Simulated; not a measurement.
# Y2Ru2O7: the cost of one run

Method: DFT PBE+U (U_eff = 2.5 eV on Ru 4d), scalar-relativistic, plane waves, PAW.

### Step 1. The starting structure

The structure is cubic, space group Fd-3m (No. 227). The conventional cell has a = 10.262 Å, b = 10.262 Å, c = 10.262 Å, α = 90.00°, β = 90.00°, γ = 90.00°. Around Y (site symmetry -3m) lie 8 O at 2.22 to 2.47 Å. Around Ru (site symmetry -3m) lie 6 O at 2.02 Å. O (site symmetry -43m) is surrounded by 4 Y at 2.22 Å. O (site symmetry 2mm) is surrounded by 2 Ru at 2.02 Å and 2 Y at 2.47 Å.

As a file:

```cif
data_structure
_symmetry_space_group_name_H-M 'Fd-3m:1'
_symmetry_Int_Tables_number 227
_cell_length_a 10.2621
_cell_length_b 10.2621
_cell_length_c 10.2621
_cell_angle_alpha 90.000
_cell_angle_beta 90.000
_cell_angle_gamma 90.000
_cell_volume 1080.69
loop_
_atom_site_label
_atom_site_type_symbol
_atom_site_symmetry_multiplicity
_atom_site_Wyckoff_symbol
_atom_site_fract_x
_atom_site_fract_y
_atom_site_fract_z
_atom_site_occupancy
Y1 Y 16 c 0.37500 0.12500 0.37500 1
Ru1 Ru 16 d 0.37500 0.62500 0.37500 1
O1 O 8 a 0.50000 0.00000 0.50000 1
O2 O 48 f 0.00000 0.00000 0.28813 1
```

The moments start at Ru 2.00 μB.

### Step 2. First run, at the start cell

The input, input.yaml:

```yaml
crystal:
  lattice:
    - [0.0, 5.131026, 5.131026]
    - [5.131026, 0.0, 5.131026]
    - [5.131026, 5.131026, 0.0]
  atoms:
    - { symbol: "Y", position: [0.625, 0.125, 0.625] }
    - { symbol: "Y", position: [0.625, 0.625, 0.125] }
    - { symbol: "Y", position: [0.125, 0.625, 0.625] }
    - { symbol: "Y", position: [0.625, 0.625, 0.625] }
    - { symbol: Ru, position: [0.125, 0.625, 0.125], spin: 2.0 }
    - { symbol: Ru, position: [0.125, 0.125, 0.625], spin: 2.0 }
    - { symbol: Ru, position: [0.625, 0.125, 0.125], spin: 2.0 }
    - { symbol: Ru, position: [0.125, 0.125, 0.125], spin: 2.0 }
    - { symbol: O, position: [0.5, 0.5, 0.5] }
    - { symbol: O, position: [0.75, 0.75, 0.75] }
    - { symbol: O, position: [0.788128, 0.788128, 0.211872] }
    - { symbol: O, position: [0.038128, 0.038128, 0.461872] }
    - { symbol: O, position: [0.211872, 0.788128, 0.211872] }
    - { symbol: O, position: [0.211872, 0.788128, 0.788128] }
    - { symbol: O, position: [0.788128, 0.211872, 0.211872] }
    - { symbol: O, position: [0.788128, 0.211872, 0.788128] }
    - { symbol: O, position: [0.211872, 0.211872, 0.788128] }
    - { symbol: O, position: [0.461872, 0.038128, 0.038128] }
    - { symbol: O, position: [0.038128, 0.461872, 0.461872] }
    - { symbol: O, position: [0.461872, 0.461872, 0.038128] }
    - { symbol: O, position: [0.461872, 0.038128, 0.461872] }
    - { symbol: O, position: [0.038128, 0.461872, 0.038128] }
basis:
  ecutwfc: 420
  ecutrho_ratio: 4
kpoints:
  mp_grid: { grid: [3, 3, 3] }
hamiltonian:
  xc: pbe
  hubbard: { sites: [{ species: Ru, l: d, u_eff: 2.5 }] }
scf:
  occupations: { method: gaussian, width: 0.05 }
output:
  forces: true
  stress: true
  eigenvalues: true
  populations: true
  hubbard: { sites: [{ species: Ru, l: d }] }
magnetization:
  spin_polarized: true
```

Started as:

```sh
$ dft run input.yaml --threads 8 --pin off --max-ram 22528MiB --backend cpu --events-out ev --progress --plain --runs-dir out
```

**Question.** How long does this run take on 8 threads of Intel Xeon 6975P-C (Granite Rapids), shared host, and how much memory does it need?

About 25 s, with a peak of 2.2 GiB.
